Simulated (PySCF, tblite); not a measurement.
# C₇H₁₁B: geometry, infrared bands and NMR shifts

Wanted: the infrared bands and NMR shifts of C₇H₁₁B (`B/C(C=C)=C/CC=C`), by calculation.

Computed with tblite 0.8.0 and PySCF 2.14.0, with density-fitted response routines of our own, on a single molecule in the gas phase. Atoms are numbered from 0 throughout.

## Step 1: Starting geometry

19 atoms, charge 0, multiplicity 1; geometry from: force field or distance geometry start.

Bonds of the start (Å): B0–C1 1.57, C1–C2 1.49, C2–C3 1.34, C1–C4 1.35, C4–C5 1.51, C5–C6 1.51, C6–C7 1.35, B0–H8 1.18, B0–H9 1.19, C2–H10 1.08, C3–H11 1.09, C3–H12 1.09, C4–H13 1.09, C5–H14 1.10, C5–H15 1.12, C6–H16 1.08, C7–H17 1.08, C7–H18 1.09.

## Step 2: Geometry optimisation with GFN2-xTB

Job settings and geometry (Å):

```
{"job": {"kind": "relax", "xc": "GFN2-xTB", "basis": "xTB"}, "charge": 0, "multiplicity": 1}
B     -1.884000     1.758900     0.327900
C     -1.076500     0.451300     0.008900
C     -1.749400    -0.872800    -0.098300
C     -2.920400    -1.145300     0.482100
C      0.255400     0.563500    -0.164800
C      1.154700    -0.604500    -0.477200
C      2.603700    -0.181600    -0.524000
C      3.273800     0.165000     0.591000
H     -1.337800     2.800800     0.425300
H     -3.076400     1.748400     0.384200
H     -1.293600    -1.663000    -0.673900
H     -3.362300    -2.137900     0.370800
H     -3.439600    -0.438300     1.129300
H      0.720800     1.545600    -0.096900
H      0.881200    -1.017300    -1.462700
H      1.030900    -1.394100     0.308600
H      3.122900    -0.174000    -1.471100
H      4.309700     0.446200     0.525400
H      2.777000     0.158300     1.561700
```

Command:

```sh
OMP_NUM_THREADS=1 python probes_run.py task.json out
```

This one command runs all jobs of the session in turn.

What it wrote:

```text
step      E/eV     max force
  0    -590.95101    1.609
  1    -591.00390    1.316
  2    -591.03955    0.479
  3    -591.05623    0.326
  4    -591.06261    0.235
  5    -591.06672    0.192
  6    -591.06975    0.145
  7    -591.07213    0.125
  8    -591.07318    0.074
  9    -591.07359    0.058
 10    -591.07386    0.038
 11    -591.07421    0.050
 12    -591.07449    0.045
 13    -591.07473    0.039
 14    -591.07496    0.041
 15    -591.07525    0.044
 16    -591.07560    0.050
 17    -591.07593    0.045
 18    -591.07617    0.035
 19    -591.07637    0.033
 20    -591.07655    0.035
 21    -591.07673    0.037
 22    -591.07687    0.026
 23    -591.07699    0.027
 24    -591.07709    0.025
 25    -591.07720    0.028
 26    -591.07733    0.027
 27    -591.07747    0.025
 28    -591.07763    0.031
 29    -591.07780    0.036
 30    -591.07799    0.032
 31    -591.07822    0.033
 32    -591.07848    0.036
 33    -591.07872    0.032
 34    -591.07889    0.033
 35    -591.07902    0.029
 36    -591.07917    0.032
 37    -591.07936    0.032
 38    -591.07957    0.037
 39    -591.07978    0.040
 40    -591.08003    0.040
 41    -591.08036    0.046
 42    -591.08075    0.049
 43    -591.08117    0.051
 44    -591.08159    0.046
 45    -591.08208    0.054
 46    -591.08271    0.065
 47    -591.08339    0.061
 48    -591.08393    0.049
 49    -591.08432    0.044
 50    -591.08468    0.046
 51    -591.08498    0.066
 52    -591.08544    0.075
 53    -591.08590    0.060
 54    -591.08675    0.047
 55    -591.08704    0.055
 56    -591.08771    0.059
 57    -591.08809    0.055
 58    -591.08863    0.075
 59    -591.08932    0.080
 60    -591.09008    0.109
 61    -591.09123    0.099
 62    -591.09258    0.073
 63    -591.09398    0.089
 64    -591.09536    0.111
 65    -591.09712    0.095
 66    -591.09588    0.362
 67    -591.09978    0.122
 68    -591.10076    0.082
 69    -591.10252    0.103
 70    -591.10333    0.088
 71    -591.10502    0.116
 72    -591.10644    0.173
 73    -591.10793    0.125
 74    -591.10940    0.079
 75    -591.11055    0.076
 76    -591.11124    0.124
 77    -591.11176    0.084
 78    -591.11230    0.079
 79    -591.11284    0.059
 80    -591.11315    0.054
 81    -591.11372    0.042
 82    -591.11410    0.046
 83    -591.11440    0.046
 84    -591.11470    0.051
 85    -591.11515    0.059
 86    -591.11562    0.044
 87    -591.11597    0.029
 88    -591.11615    0.029
 89    -591.11627    0.029
 90    -591.11639    0.029
 91    -591.11653    0.023
 92    -591.11667    0.026
 93    -591.11678    0.026
 94    -591.11690    0.027
 95    -591.11706    0.028
 96    -591.11724    0.031
 97    -591.11741    0.031
 98    -591.11758    0.039
 99    -591.11777    0.039
100    -591.11798    0.041
101    -591.11821    0.035
102    -591.11844    0.040
103    -591.11868    0.036
104    -591.11892    0.027
105    -591.11912    0.030
106    -591.11927    0.030
107    -591.11938    0.025
108    -591.11946    0.026
109    -591.11952    0.019
110    -591.11960    0.023
111    -591.11971    0.027
112    -591.11989    0.028
113    -591.12013    0.034
114    -591.12040    0.038
115    -591.12065    0.038
116    -591.12086    0.026
117    -591.12100    0.020
118    -591.12108    0.018
119    -591.12113    0.018
120    -591.12117    0.017
121    -591.12122    0.015
122    -591.12128    0.021
123    -591.12134    0.018
124    -591.12140    0.018
125    -591.12146    0.017
126    -591.12153    0.018
127    -591.12161    0.017
128    -591.12168    0.019
129    -591.12176    0.021
130    -591.12186    0.022
131    -591.12198    0.024
132    -591.12209    0.021
133    -591.12217    0.015
134    -591.12222    0.015
135    -591.12226    0.015
136    -591.12231    0.016
137    -591.12235    0.014
138    -591.12238    0.016
139    -591.12241    0.015
140    -591.12244    0.014
141    -591.12249    0.017
142    -591.12255    0.023
143    -591.12261    0.024
144    -591.12268    0.021
145    -591.12275    0.018
146    -591.12284    0.019
147    -591.12293    0.017
148    -591.12299    0.015
149    -591.12302    0.017
150    -591.12304    0.010
151    -591.12305    0.008
```

Relaxation path: (not every step is listed)

```csv
step,energy from step 0 (eV),largest force (eV/Å)
0,0.0000,1.6094
1,-0.0529,1.3160
2,-0.0885,0.4791
3,-0.1052,0.3263
4,-0.1116,0.2350
5,-0.1157,0.1925
6,-0.1187,0.1446
7,-0.1211,0.1249
8,-0.1222,0.0744
21,-0.1257,0.0370
34,-0.1279,0.0329
47,-0.1324,0.0614
60,-0.1391,0.1088
73,-0.1569,0.1248
86,-0.1646,0.0445
99,-0.1668,0.0395
112,-0.1689,0.0276
125,-0.1704,0.0165
138,-0.1714,0.0155
146,-0.1718,0.0188
147,-0.1719,0.0174
148,-0.1720,0.0152
149,-0.1720,0.0165
150,-0.1720,0.0100
151,-0.1720,0.0075
```

Close pairs (by a distance rule), those that changed most:

```csv
bond,before (Å),after (Å),change (Å)
C6–C7,1.346,1.319,-0.027
C5–H15,1.121,1.094,-0.027
B0–H9,1.194,1.169,-0.025
B0–C1,1.570,1.545,-0.024
C1–C2,1.489,1.468,-0.021
C3–H11,1.092,1.077,-0.015
C5–C6,1.510,1.496,-0.014
C3–H12,1.090,1.077,-0.013
```

The final coordinates are the input of the step that follows.

## Step 3: Vibrational analysis with GFN2-xTB

Job settings and geometry (Å):

```
{"job": {"kind": "ir", "xc": "GFN2-xTB", "basis": "xTB"}, "charge": 0, "multiplicity": 1}
B     -2.074055     1.773628     0.029572
C     -1.183520     0.512704    -0.043226
C     -1.763137    -0.836126    -0.053520
C     -2.879359    -1.179497     0.574174
C      0.156523     0.654902    -0.152745
C      1.159681    -0.452378    -0.268229
C      2.559709     0.067148    -0.353999
C      3.530549    -0.256010     0.478584
H     -1.569368     2.825679     0.116341
H     -3.237996     1.697130    -0.041965
H     -1.219958    -1.591399    -0.610249
H     -3.264680    -2.185128     0.540389
H     -3.442958    -0.470020     1.156020
H      0.573209     1.653045    -0.146494
H      0.941040    -1.035248    -1.172147
H      1.062101    -1.132122     0.583494
H      2.744585     0.759352    -1.165802
H      4.524966     0.145333     0.380656
H      3.372866    -0.941745     1.295322
```

What it wrote:

```text
mode    cm-1     km/mol
  1      25.2      0.60
  2      58.7      0.07
  3      74.8      0.27
  4     150.6      0.37
  5     163.5      0.02
  6     229.3      0.19
  7     268.0      0.22
  8     319.8      1.40
  9     350.4      1.78
 10     387.3      0.02
 11     456.8      2.80
 12     572.1      0.89
 13     624.6      5.58
 14     662.4     11.40
 15     774.9     13.30
 16     806.6      7.91
 17     826.1    137.77
 18     854.3     20.02
 19     892.2      5.23
 20     896.6     13.45
 21     913.3      2.33
 22     960.5      2.36
 23    1010.2      5.00
 24    1018.1     16.53
 25    1024.6     13.76
 26    1096.3      8.89
 27    1100.0     19.27
 28    1159.7      1.27
 29    1184.0     16.51
 30    1233.3     46.55
 31    1269.9     68.80
 32    1298.0      3.13
 33    1304.2      1.49
 34    1333.7      6.29
 35    1410.2      1.32
 36    1415.4      6.87
 37    1439.3     11.42
 38    1595.0    132.51
 39    1678.7      2.70
 40    1722.3     15.26
 41    2637.6    140.62
 42    2670.7    134.19
 43    2900.2     21.95
 44    2953.9     13.12
 45    3028.3     38.28
 46    3052.4     27.48
 47    3061.9     39.85
 48    3097.5     24.67
 49    3100.7     26.40
 50    3124.1     59.69
 51    3126.8     44.87
```

The strongest bands and the atoms that carry them (share of the mass-weighted mode):

```csv
cm⁻¹,km/mol,atoms
826,137.8,"H9 33 %, H8 30 %, B0 26 %"
1233,46.5,"H15 19 %, H13 17 %, H8 11 %, H9 10 %"
1270,68.8,"H16 22 %, C1 19 %, H14 11 %, B0 10 %"
1595,132.5,"C4 49 %, C1 45 %"
2638,140.6,"H8 69 %, H9 26 %"
2671,134.2,"H9 66 %, H8 23 %, B0 11 %"
3124,59.7,"H17 66 %, H18 23 %"
3127,44.9,"H12 64 %, H11 25 %"
```

## Step 4: NMR shieldings: PBE0/pcSseg-1

Settings changed since step 3:

```diff
@@ -1,2 +1,2 @@
-{"job": {"kind": "ir", "xc": "GFN2-xTB", "basis": "xTB"}, "charge": 0, "multiplicity": 1}
+{"job": {"kind": "nmr", "xc": "PBE0", "basis": "pcSseg-1"}, "charge": 0, "multiplicity": 1}
 B     -2.074055     1.773628     0.029572
```

With the program's defaults for keys left out, this is: GIAO PBE0/pcSseg-1 NMR shielding, non-relativistic, gas phase.

What it wrote:

```text
coarse grid: 15512 points
cycle   1  E = -297.6073290016  dE =  8.499e-01  |g| = 4.237e-01  |ddm| = 3.883e+00
cycle   2  E = -297.5971226474  dE =  1.021e-02  |g| = 4.807e-01  |ddm| = 9.000e-01
cycle   3  E = -297.6556362532  dE = -5.851e-02  |g| = 1.341e-01  |ddm| = 5.363e-01
cycle   4  E = -297.6602572358  dE = -4.621e-03  |g| = 3.389e-02  |ddm| = 1.442e-01
cycle   5  E = -297.6605586620  dE = -3.014e-04  |g| = 9.309e-03  |ddm| = 4.171e-02
cycle   6  E = -297.6605794122  dE = -2.075e-05  |g| = 3.303e-03  |ddm| = 1.043e-02
cycle   7  E = -297.6605821108  dE = -2.699e-06  |g| = 7.129e-04  |ddm| = 3.130e-03
final grid: 148760 points
cycle   8  E = -297.7088638324  dE = -6.418e-05  |g| = 8.435e-03  |ddm| = 5.220e-02
cycle   9  E = -297.7088633587  dE =  4.737e-07  |g| = 8.584e-03  |ddm| = 1.656e-02
cycle  10  E = -297.7088831330  dE = -1.977e-05  |g| = 1.499e-03  |ddm| = 8.557e-03
cycle  11  E = -297.7088837351  dE = -6.020e-07  |g| = 3.857e-04  |ddm| = 1.694e-03
cycle  12  E = -297.7088837727  dE = -3.763e-08  |g| = 8.977e-05  |ddm| = 4.045e-04
cycle  13  E = -297.7088837748  dE = -2.128e-09  |g| = 2.052e-05  |ddm| = 1.113e-04
cycle  14  E = -297.7088837749  dE = -8.481e-11  |g| = 9.003e-06  |ddm| = 2.435e-05
converged SCF energy = -297.7088837749

GIAO shielding tensors (ppm)
atom      isotropic    diamagn.    paramagn.     s11        s22        s33       span
  0 B       26.580     193.456    -166.876    -25.065    -15.000    119.804    144.869
  1 C       29.640     254.793    -225.153    -70.693     -8.942    168.555    239.249
  2 C       42.037     256.126    -214.089    -80.839     47.452    159.498    240.337
  3 C       61.116     253.711    -192.595    -46.730     65.744    164.335    211.065
  4 C       10.957     259.433    -248.476    -88.459     -5.464    126.793    215.252
  5 C      146.070     249.395    -103.325    136.708    144.963    156.540     19.833
  6 C       41.400     255.608    -214.208    -81.132     48.684    156.646    237.777
  7 C       63.051     252.669    -189.618    -49.438     80.975    157.614    207.052
  8 H       24.951      30.936      -5.984     18.856     27.419     28.579      9.722
  9 H       24.492      31.298      -6.806     18.415     26.624     28.437     10.021
 10 H       24.694      33.780      -9.085     20.696     23.301     30.087      9.391
 11 H       26.036      29.337      -3.301     23.377     25.420     29.311      5.934
 12 H       25.844      32.031      -6.188     22.765     25.606     29.160      6.395
 13 H       24.714      35.606     -10.891     21.710     23.167     29.266      7.556
 14 H       28.187      31.841      -3.653     23.932     28.360     32.271      8.339
 15 H       28.685      33.682      -4.997     24.622     30.082     31.351      6.729
 16 H       25.274      30.468      -5.193     23.682     24.493     27.648      3.966
 17 H       26.241      27.153      -0.911     23.472     25.379     29.873      6.401
 18 H       26.194      31.287      -5.093     22.980     25.621     29.981      7.001
```

Run time: 28 s. Hardware: 1 thread of Arm Neoverse V2, shared host; peak memory 0.85 GiB.

Shifts follow as δ = σ(reference) − σ, with reference shieldings (ppm) from runs at the same level and on the same kind of geometry: 1H TMS 31.72, 13C TMS 186.9, 11B BF3·OEt2 100.1. The references are single molecules in the gas phase. Atoms listed in one row are averaged.

```csv
atoms,environment,σ (ppm),δ (ppm),δ scaled to CDCl3
C4,alkene CH,11.0,176.0,169.8
C1,fully substituted alkene carbon,29.6,157.3,151.6
C6,alkene CH,41.4,145.5,140.1
C2,alkene CH,42.0,144.9,139.5
C3,terminal =CH2 carbon,61.1,125.8,120.9
C7,terminal =CH2 carbon,63.1,123.9,119.0
C5,allylic sp3 CH2,146.1,40.9,38.0
H10,hydrogen on an alkene CH,24.69,7.02,6.73
H13,hydrogen on an alkene CH,24.71,7.00,6.71
"H8, H9",hydrogen on a boron bonded to C,24.72,7.00,–
H16,hydrogen on an alkene CH,25.27,6.44,6.18
H12,hydrogen on a terminal =CH2 carbon,25.84,5.87,5.64
H11,hydrogen on a terminal =CH2 carbon,26.04,5.68,5.46
H18,hydrogen on a terminal =CH2 carbon,26.19,5.52,5.31
H17,hydrogen on a terminal =CH2 carbon,26.24,5.48,5.27
"H14, H15",hydrogen on an allylic sp3 CH2,28.44,3.28,3.20
B0,"boron bonded to C, 2 H",26.6,73.5,–
```

The scaled column applies a straight-line fit of computed shieldings to shifts measured in CDCl3 (root-mean-square error 0.16 ppm for H, 1.9 ppm for C).

The run also stored atomic charges by several schemes (e):

```csv
atoms,Mulliken,IAO,Hirshfeld,ESP fit
B0,0.24,0.00,0.12,0.26
C1,-0.33,-0.14,-0.08,-0.11
C2,-0.17,-0.14,-0.05,-0.05
C3,-0.13,-0.31,-0.09,-0.48
C4,-0.12,-0.05,0.01,-0.06
C5,-0.15,-0.28,-0.07,-0.13
C6,-0.23,-0.13,-0.04,-0.08
C7,-0.15,-0.32,-0.10,-0.49
```

Mayer bond orders: B0–C1 1.04, C1–C2 1.06, C2–C3 1.96, C1–C4 1.76, C4–C5 1.00, C5–C6 1.03, C6–C7 2.00.

## Step 5: Results

| quantity | value |
| --- | --- |
| strongest single infrared mode (GFN2-xTB) | 2638 cm⁻¹, 141 km/mol |
| zero-point energy (GFN2-xTB) | 96.2 kcal/mol |
| 13C shifts against TMS (PBE0/pcSseg-1) | 176.0, 157.3, 145.5, 144.9, 125.8, 123.9, 40.9 ppm |
| 1H shifts against TMS (PBE0/pcSseg-1, means over atoms taken as alike) | 7.02, 7.00, 7.00, 6.44, 5.87, 5.68, 5.52, 5.48, 3.28 ppm |
| 11B shifts against BF3·OEt2 (PBE0/pcSseg-1) | 73.5 ppm |

What this shows: The optimisation took 151 steps and gained 0.172 eV; among the close pairs (by a distance rule), C6–C7 changed most, from 1.346 to 1.319 Å. No mode is imaginary among the 51: a minimum at this level. The strongest single mode, at 2638 cm⁻¹, moves mainly H8. GFN2-xTB is a fitted tight-binding method: band positions and strengths are rough. Its intensities can rank the bands wrongly.
